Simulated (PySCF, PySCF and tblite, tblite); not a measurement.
# C8H11N: conformers and averaged spectra, part 3 of 3

PySCF and tblite. Atoms count from 0. The steps go on from the part before.

## (14) Couplings, conformer 2: B3LYP/pcSseg-1+pcJ-1

Job settings and geometry (Å):

```
{"job": {"xc": "B3LYP", "basis": {"default": "pcSseg-1", "H": "pcJ-1"}, "nuclei": ["H", "F", "P", "Si", "B"], "kind": "j"}, "charge": 0, "multiplicity": 1}
C     -3.350309     0.266931     0.099826
N     -2.028029    -0.177908     0.453361
C     -1.122281    -0.289622    -0.662422
C      0.229032    -0.819869    -0.256327
C      1.389671    -0.399168    -0.913116
C      2.635455    -0.917431    -0.563194
C      2.737838    -1.861259     0.457612
C      1.586714    -2.281060     1.123929
C      0.341957    -1.765499     0.769068
H     -3.838860    -0.485189    -0.541939
H     -3.966531     0.373141     1.005368
H     -3.382760     1.233339    -0.450518
H     -1.621861     0.424368     1.165853
H     -1.574516    -0.988103    -1.392594
H     -0.983151     0.665016    -1.219161
H      1.315756     0.348734    -1.708355
H      3.532385    -0.576310    -1.086361
H      3.714136    -2.265146     0.736973
H      1.659212    -3.018323     1.927782
H     -0.566670    -2.080608     1.287051
```

The program printed:

```text
coarse grid: 16576 points
cycle   1  E = -366.0644598080  dE =  1.172e+00  |g| = 4.766e-01  |ddm| = 3.967e+00
cycle   2  E = -366.0470123826  dE =  1.745e-02  |g| = 5.616e-01  |ddm| = 1.161e+00
cycle   3  E = -366.1262936696  dE = -7.928e-02  |g| = 6.719e-02  |ddm| = 6.730e-01
cycle   4  E = -366.1269304183  dE = -6.367e-04  |g| = 3.697e-02  |ddm| = 9.219e-02
cycle   5  E = -366.1272265980  dE = -2.962e-04  |g| = 9.274e-03  |ddm| = 4.134e-02
cycle   6  E = -366.1272435885  dE = -1.699e-05  |g| = 4.921e-03  |ddm| = 1.307e-02
cycle   7  E = -366.1272501535  dE = -6.565e-06  |g| = 3.824e-04  |ddm| = 4.866e-03
final grid: 159752 points
cycle   8  E = -366.1975264062  dE = -4.780e-05  |g| = 6.430e-03  |ddm| = 4.199e-02
cycle   9  E = -366.1975230500  dE =  3.356e-06  |g| = 7.385e-03  |ddm| = 1.400e-02
cycle  10  E = -366.1975371882  dE = -1.414e-05  |g| = 6.991e-04  |ddm| = 7.849e-03
cycle  11  E = -366.1975372796  dE = -9.134e-08  |g| = 3.127e-04  |ddm| = 9.879e-04
cycle  12  E = -366.1975373019  dE = -2.227e-08  |g| = 9.242e-05  |ddm| = 3.354e-04
cycle  13  E = -366.1975373039  dE = -2.012e-09  |g| = 3.262e-05  |ddm| = 1.143e-04
cycle  14  E = -366.1975373041  dE = -2.702e-10  |g| = 3.792e-06  |ddm| = 3.497e-05
converged SCF energy = -366.1975373041

Indirect spin-spin couplings (Hz)
  i      j    bonds     total        FC       PSO       DSO        SD
  9 H   10 H    2    -15.700   -15.490     2.235    -2.444         -
  9 H   11 H    2    -11.212   -11.053     2.141    -2.299         -
  9 H   12 H    3     16.321    16.795     3.117    -3.591         -
  9 H   14 H    4      0.582     0.726     0.546    -0.689         -
 10 H   11 H    2    -11.499   -11.299     2.269    -2.469         -
 10 H   12 H    3      4.012     4.118     0.320    -0.426         -
 10 H   14 H    4     -0.916    -0.640     1.325    -1.601         -
 11 H   12 H    3      0.918     1.164     0.885    -1.131         -
 11 H   13 H    4      0.825     0.927     0.308    -0.410         -
 11 H   14 H    4      1.187     1.033    -1.086     1.240         -
 12 H   13 H    3     15.771    16.192     3.080    -3.501         -
 12 H   14 H    3      2.130     2.272     0.577    -0.719         -
 12 H   16 H    6     -0.151    -0.027     0.557    -0.681         -
 12 H   19 H    5      0.305     0.142    -0.769     0.931         -
 13 H   14 H    2    -15.711   -15.753     1.482    -1.440         -
 13 H   15 H    4     -1.514    -1.474     0.168    -0.209         -
 13 H   16 H    5      0.463     0.621     0.778    -0.936         -
 13 H   17 H    6     -1.519    -1.338     0.818    -1.000         -
 13 H   18 H    5      0.435     0.592     0.767    -0.924         -
 13 H   19 H    4     -1.588    -1.565    -0.050     0.027         -
 14 H   15 H    4     -0.375    -0.706    -1.704     2.035         -
 14 H   17 H    6     -0.523    -0.333     0.868    -1.057         -
 14 H   18 H    5      0.425     0.634     1.064    -1.273         -
 14 H   19 H    4     -0.817    -0.586     1.363    -1.594         -
 15 H   16 H    3      8.488     8.706     0.079    -0.297         -
 15 H   17 H    4      0.785     1.099     1.463    -1.778         -
 15 H   18 H    5      0.359     0.682     1.470    -1.793         -
 15 H   19 H    4      1.415     1.736     1.524    -1.844         -
 16 H   17 H    3      8.254     8.494     0.190    -0.430         -
 16 H   18 H    4      0.887     1.211     1.500    -1.824         -
 16 H   19 H    5      0.375     0.691     1.451    -1.767         -
 17 H   18 H    3      8.160     8.395     0.185    -0.421         -
 17 H   19 H    4      0.916     1.221     1.436    -1.741         -
 18 H   19 H    3      8.781     8.975     0.072    -0.265         -
```

Run time: 59 s. Hardware: 1 thread of Arm Neoverse V1, shared host; peak memory 1.2 GiB.

Key values: HOMO -6.19 eV, LUMO -0.29 eV; dipole 1.03 D.

## (15) Couplings, conformer 3: B3LYP/pcSseg-1+pcJ-1

Job settings and geometry (Å):

```
{"job": {"xc": "B3LYP", "basis": {"default": "pcSseg-1", "H": "pcJ-1"}, "nuclei": ["H", "F", "P", "Si", "B"], "kind": "j"}, "charge": 0, "multiplicity": 1}
C     -2.608738     0.583930     0.241059
N     -2.079708    -0.588762    -0.411187
C     -1.014133    -1.241528     0.309382
C      0.290238    -0.479335     0.246925
C      1.189062    -0.508290     1.316696
C      2.412291     0.156282     1.239174
C      2.747357     0.869926     0.089808
C      1.851219     0.913249    -0.978816
C      0.632870     0.242859    -0.900870
H     -2.986625     0.402322     1.271379
H     -1.825746     1.354876     0.314694
H     -3.431033     1.007703    -0.354667
H     -2.820145    -1.250436    -0.620589
H     -1.258331    -1.430213     1.379586
H     -0.855433    -2.234589    -0.147456
H      0.924930    -1.057378     2.225590
H      3.103865     0.123201     2.085171
H      3.702915     1.396647     0.029079
H      2.104636     1.475679    -1.881314
H     -0.084641     0.274536    -1.724434
```

The program printed:

```text
coarse grid: 16576 points
cycle   1  E = -366.0620257617  dE =  1.171e+00  |g| = 4.814e-01  |ddm| = 3.966e+00
cycle   2  E = -366.0414618682  dE =  2.056e-02  |g| = 5.765e-01  |ddm| = 1.177e+00
cycle   3  E = -366.1251066871  dE = -8.364e-02  |g| = 6.816e-02  |ddm| = 6.911e-01
cycle   4  E = -366.1257306034  dE = -6.239e-04  |g| = 3.974e-02  |ddm| = 9.937e-02
cycle   5  E = -366.1260861180  dE = -3.555e-04  |g| = 1.070e-02  |ddm| = 4.642e-02
cycle   6  E = -366.1261109022  dE = -2.478e-05  |g| = 5.110e-03  |ddm| = 1.448e-02
cycle   7  E = -366.1261176700  dE = -6.768e-06  |g| = 4.664e-04  |ddm| = 5.261e-03
final grid: 159752 points
cycle   8  E = -366.1971384108  dE = -4.846e-05  |g| = 6.346e-03  |ddm| = 3.786e-02
cycle   9  E = -366.1971344016  dE =  4.009e-06  |g| = 7.489e-03  |ddm| = 1.388e-02
cycle  10  E = -366.1971488661  dE = -1.446e-05  |g| = 8.498e-04  |ddm| = 8.042e-03
cycle  11  E = -366.1971490125  dE = -1.464e-07  |g| = 3.653e-04  |ddm| = 1.166e-03
cycle  12  E = -366.1971490461  dE = -3.367e-08  |g| = 1.026e-04  |ddm| = 3.926e-04
cycle  13  E = -366.1971490485  dE = -2.414e-09  |g| = 3.302e-05  |ddm| = 1.245e-04
cycle  14  E = -366.1971490488  dE = -2.442e-10  |g| = 4.583e-06  |ddm| = 3.837e-05
converged SCF energy = -366.1971490488

Indirect spin-spin couplings (Hz)
  i      j    bonds     total        FC       PSO       DSO        SD
  9 H   10 H    2    -11.492   -11.360     1.964    -2.096         -
  9 H   11 H    2    -11.310   -11.119     2.221    -2.412         -
  9 H   12 H    3      0.840     1.087     0.911    -1.158         -
  9 H   13 H    4      1.106     0.909    -1.253     1.450         -
  9 H   14 H    4     -0.708    -0.463     1.240    -1.486         -
  9 H   19 H    6     -0.174    -0.036     0.827    -0.966         -
 10 H   11 H    2    -15.806   -15.625     2.085    -2.266         -
 10 H   12 H    3     16.681    17.148     3.090    -3.557         -
 10 H   13 H    4      0.694     0.794     0.239    -0.340         -
 10 H   14 H    4     -0.613    -0.329     1.547    -1.832         -
 10 H   19 H    6      0.254     0.063    -1.042     1.233         -
 11 H   12 H    3      4.062     4.175     0.387    -0.499         -
 11 H   13 H    4     -0.842    -0.568     1.340    -1.614         -
 11 H   14 H    4      1.322     1.555     1.579    -1.812         -
 12 H   13 H    3     -0.405    -0.186     0.945    -1.164         -
 12 H   14 H    3      6.334     6.307    -0.213     0.241         -
 12 H   17 H    7     -0.175    -0.003     0.873    -1.045         -
 13 H   14 H    2    -16.073   -16.074     1.592    -1.590         -
 13 H   15 H    4     -0.365    -0.704    -1.721     2.060         -
 13 H   17 H    6     -0.529    -0.339     0.873    -1.063         -
 13 H   18 H    5      0.439     0.649     1.074    -1.284         -
 13 H   19 H    4     -0.780    -0.553     1.362    -1.589         -
 14 H   15 H    4     -1.552    -1.511     0.178    -0.219         -
 14 H   16 H    5      0.470     0.629     0.788    -0.948         -
 14 H   17 H    6     -1.535    -1.352     0.829    -1.013         -
 14 H   18 H    5      0.441     0.602     0.780    -0.941         -
 14 H   19 H    4     -1.605    -1.578    -0.029     0.001         -
 15 H   16 H    3      8.464     8.681     0.070    -0.287         -
 15 H   17 H    4      0.779     1.093     1.457    -1.771         -
 15 H   18 H    5      0.356     0.678     1.466    -1.788         -
 15 H   19 H    4      1.407     1.727     1.514    -1.834         -
 16 H   17 H    3      8.241     8.482     0.183    -0.424         -
 16 H   18 H    4      0.876     1.199     1.495    -1.818         -
 16 H   19 H    5      0.381     0.695     1.444    -1.758         -
 17 H   18 H    3      8.124     8.358     0.178    -0.412         -
 17 H   19 H    4      0.928     1.231     1.424    -1.728         -
 18 H   19 H    3      8.786     8.977     0.053    -0.245         -
```

Wall time 60 s (1 thread of Arm Neoverse V1, shared host); peak memory 1.2 GiB.

In short: HOMO -6.23 eV, LUMO -0.26 eV; dipole 1.25 D.

## (16) The ensemble: properties at WP04/pcSseg-1 in chloroform

Job settings and geometry (Å):

```
{"job": {"study": "conf", "smiles": "CNCc1ccccc1", "search": {"seed": 6736, "n_embed": 90, "ff_keep": 18, "window": 3.0, "nmax": 8, "temps": [150, 200, 250, 298.15, 400], "t_ref": 298.15, "order": 0.002, "geom": true}, "level": {"nmr": {"xc": "WP04", "basis": "pcSseg-1", "solvent": "chloroform"}, "sp": {"xc": "PBE0", "basis": "def2-SVPD", "solvent": "chloroform"}, "j": {"xc": "B3LYP", "basis": {"default": "pcSseg-1", "H": "pcJ-1"}, "nuclei": ["H", "F", "P", "Si", "B"], "top": 4}}, "kind": "conf"}, "charge": 0, "multiplicity": 1}
C     -2.608738     0.583930     0.241059
N     -2.079708    -0.588762    -0.411187
C     -1.014133    -1.241528     0.309382
C      0.290238    -0.479335     0.246925
C      1.189062    -0.508290     1.316696
C      2.412291     0.156282     1.239174
C      2.747357     0.869926     0.089808
C      1.851219     0.913249    -0.978816
C      0.632870     0.242859    -0.900870
H     -2.986625     0.402322     1.271379
H     -1.825746     1.354876     0.314694
H     -3.431033     1.007703    -0.354667
H     -2.820145    -1.250436    -0.620589
H     -1.258331    -1.430213     1.379586
H     -0.855433    -2.234589    -0.147456
H      0.924930    -1.057378     2.225590
H      3.103865     0.123201     2.085171
H      3.702915     1.396647     0.029079
H      2.104636     1.475679    -1.881314
H     -0.084641     0.274536    -1.724434
```

The program printed:

```text
conformer  sym    E(xTB)   E(DFT)   G(298.15 K)  weight  dipole/D
    1     C1      0.000    0.290    0.519   0.1968    1.030
    2     C1      0.972    0.444    0.211   0.3307    1.257
    3     C1      1.072    0.000    0.000   0.4725    1.531

mean shielding (ppm) by class
class atoms           150 K      200 K      250 K   298.15 K      400 K
  0 C  0            135.226     135.17    135.141    135.124    135.107
  1 N  1            208.141    207.552    207.182    206.941    206.628
  2 C  2            114.942    114.908    114.889    114.877    114.864
  3 C  3             24.349     24.384     24.407     24.423     24.445
  4 C  4,8            39.28      39.22      39.18     39.154     39.117
  5 C  5,7           39.259     39.259     39.259     39.258     39.258
  6 C  6             40.552     40.535     40.524     40.518     40.509
  7 H  9,10,11       29.325     29.313     29.306     29.302     29.298
  8 H  12            30.787     30.832      30.86     30.878     30.901
  9 H  13,14          27.91     27.924     27.933     27.938     27.946
 10 H  15,19         24.146     24.159     24.167     24.173     24.181
 11 H  16,18         24.336     24.336     24.336     24.336     24.335
 12 H  17            24.414     24.413     24.412     24.411      24.41
```

The search (ETKDG and KDG, MMFF94s, GFN2-xTB) embedded 90 structures, kept 3 distinct ones after the force field and 3 after xTB; 3 were carried on (window 3.0 kcal/mol at the search's own energies). Energies: PBE0/def2-SVPD in chloroform with D3(BJ).

The conformers at 298 K:

```
no.  group  mirror pair  ΔE xTB  ΔE DFT    ΔG  weight (%)  μ (D)  C0–N1–C2–C3 (°)  N1–C2–C3–C4 (°)     A, B, C (GHz)
  1     C1          yes    0.00    0.29  0.52        19.7   1.03               62              -97  3.38, 1.08, 0.95
  2     C1          yes    0.97    0.44  0.21        33.1   1.26             -177             -147  4.68, 0.88, 0.76
  3     C1          yes    1.07    0.00  0.00        47.2   1.53              -74              148  3.61, 1.04, 0.92
```

Energies in kcal/mol. ΔG holds xTB vibrations and rotation, symmetry numbers and mirror pairs.

Weights (%) by temperature:

```
no.  150 K  200 K  250 K  298 K  400 K
  3   62.7   55.0   50.3   47.2   43.4
  2   25.2   29.3   31.6   33.1   34.8
  1   12.1   15.7   18.1   19.7   21.8
```

Other ways of weighting, at the same temperature:

```
                                  scheme    3   2   1  mean μ (D)
                         DFT free energy   47  33  20        1.34
            DFT energy, symmetry counted   48  23  29        1.32
                        DFT energy alone   48  23  29        1.32
            xTB energy, symmetry counted   12  14  74        1.12
                         xTB free energy   14  25  60        1.16
                   lowest conformer only  100   0   0        1.53
                           equal weights   33  33  33        1.27
conformers found from three starts alone   59  41   0        1.42
```

Shifts against references run at the same level (¹³C TMS 173.1, ¹H TMS 31.55, ¹⁵N NH3 249.6 ppm of shielding), by class of atoms, at 298 K:

```
       atoms                                              environment  no. 3  no. 2  no. 1  average
          C3                              substituted aromatic carbon  148.9  149.1  147.7    148.7
      C4, C8                                              aromatic CH  133.6  133.5  135.4    134.0
      C5, C7                                              aromatic CH  133.9  133.8  133.9    133.9
          C6                                              aromatic CH  132.5  132.7  132.8    132.6
          C2                 sp3 CH2 bonded to N, on an aromatic ring   57.9   58.9   57.8     58.2
          C0                                methyl carbon bonded to N   37.5   39.6   36.5     38.0
    H15, H19                               hydrogen on an aromatic CH   7.45   7.43   7.11     7.38
    H16, H18                               hydrogen on an aromatic CH   7.21   7.19   7.24     7.21
         H17                               hydrogen on an aromatic CH   7.13   7.13   7.17     7.14
    H13, H14  hydrogen on an sp3 CH2 bonded to N, on an aromatic ring   3.70   3.57   3.46     3.61
H9, H10, H11                  hydrogen on a methyl carbon bonded to N   2.14   2.52   2.04     2.25
         H12                            hydrogen on an amine nitrogen   0.99   0.35   0.44     0.67
          N1                                           amine nitrogen   38.9   44.1   49.4     42.7
```

Couplings (Hz, B3LYP/pcSseg-1+pcJ-1; one pair named for each class, the eight largest averages at most for each number of bonds), from conformers that hold 100 % of the weight:

```
   pair  bonds  no. 3  no. 2  no. 1  average
H13–H14      2  -16.1  -15.7  -15.9    -15.9
 H9–H10      2  -12.9  -12.8  -12.8    -12.8
H15–H16      3    8.6    8.6    8.4      8.6
H16–H17      3    8.2    8.2    8.3      8.2
 H9–H12      3    7.2    7.1    6.9      7.1
H12–H13      3    3.0    8.9    9.2      6.2
H15–H19      4    1.4    1.4    1.4      1.4
H13–H15      4   -1.1   -1.1   -0.3     -0.9
H16–H18      4    0.9    0.9    0.9      0.9
H15–H17      4    0.8    0.8    0.8      0.8
```

Effective distances for nuclear Overhauser effects, ⟨r⁻⁶⟩^(−1/6) as a mean over all pairs of two classes, so longer than the nearest pair where a class holds remote atoms (Å): H12···H13 2.47; H16···H17 2.49; H9···H12 2.53; H13···H15 2.79; H15···H16 2.79; H9···H13 3.02; H12···H15 3.25; H9···H15 3.77.

## (17) Outcome

The summary covers parts 1 to 3.

| quantity | value |
| --- | --- |
| conformers | 3; the first in weight is no. 3 (C1), 47 % at 298 K |
| root-mean-square dipole | 1.36 D |
| averaged ¹³C shifts (WP04/pcSseg-1 in chloroform) | 148.7, 134.0, 133.9, 132.6, 58.2, 38.0 ppm |
| averaged ¹H shifts (WP04/pcSseg-1 in chloroform) | 7.38, 7.21, 7.14, 3.61, 2.25, 0.67 ppm |

What this shows: At 298 K conformer 3 holds 47 % of the ensemble (63 % at 150 K, 43 % at 400 K). xTB puts no. 1 lowest, DFT no. 3. Among conformers over 5 %, H12 differs by 0.63 ppm, while the average moves by 0.11 ppm from 150 to 400 K. Among vicinal couplings, H12–H13 differs most between the conformers listed (3.0 for no. 3, 8.9 for no. 2, 9.2 for no. 1; average 6.2 Hz). Protons on O, N, S or Se exchange and bind to solvent, so their values hold for the lone molecule only.
